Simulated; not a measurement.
CH5AlOSSe, SMILES [OH][AlH][Se]CS, energies of removing a hydrogen

With the program's Python interface.

Input file `ch5alosse.xyz`:
```text
10

O    -0.30400    1.53840    2.38790
Al    0.69570    0.37770    1.47450
Se   -0.29460   -1.66370    0.62170
C    -0.72470   -0.88770   -1.08000
S     0.57400   -1.01060   -2.28300
H    -0.71980    2.18440    1.66540
H     2.26440    0.71220    1.20600
H    -1.61330   -1.47050   -1.47720
H    -1.12090    0.17290   -0.91690
H     1.32630   -0.00440   -1.59540
```

The cells in order, each with its output:

```python
import dft as az
```

```python
def energy_of(molecule, charge=0, unpaired=0):
    calc = (
        molecule.calculation()
        .basis(gaussian="cc-pVDZ")
        .functional("PBE0", dispersion="d4")
    )
    if charge:
        calc = calc.charge(charge)
    if unpaired:
        calc = calc.spin("collinear", total=unpaired)
    return calc.run().report["free_energy_ev"]
```

```python
def without(molecule, index):
    rest = az.Crystal.molecule()
    for i, site in enumerate(molecule.cartesian_sites):
        if i != index:
            rest = rest.atom(site.symbol, site.position_ang)
    return rest
```

```python
mol = az.Crystal.molecule_from_extxyz("ch5alosse.xyz")

whole = energy_of(mol, 0)
hydrogen = energy_of(az.Crystal.molecule().atom("H", (0, 0, 0)), 0, 1)
print(f"E(molecule) = {whole:.5f} eV, E(H) = {hydrogen:.5f} eV")
for index in [5, 6, 8]:
    radical = energy_of(without(mol, index), 0, 1)
    print(f"H{index}: homolysis {96.485332 * (radical + hydrogen - whole):.1f} kJ/mol")
```

    E(molecule) = -85930.04409 eV, E(H) = -13.61358 eV
    H5: homolysis 451.2 kJ/mol
    H6: homolysis 317.2 kJ/mol
    H8: homolysis 401.0 kJ/mol

Reading the output:
- Total energies depend on the basis set; only differences at equal settings carry meaning.
- The geometry is a force-field or estimated start, not a minimum of this method, and the basis set is short of its limit. All parts are taken at fixed geometry, without zero-point energy.
- The spin-orbit lowering of heavy atoms is left out.
- Hardware and time: 50 s on 1 thread of Arm Neoverse V2, on a shared host, peak memory 0.5 GiB.
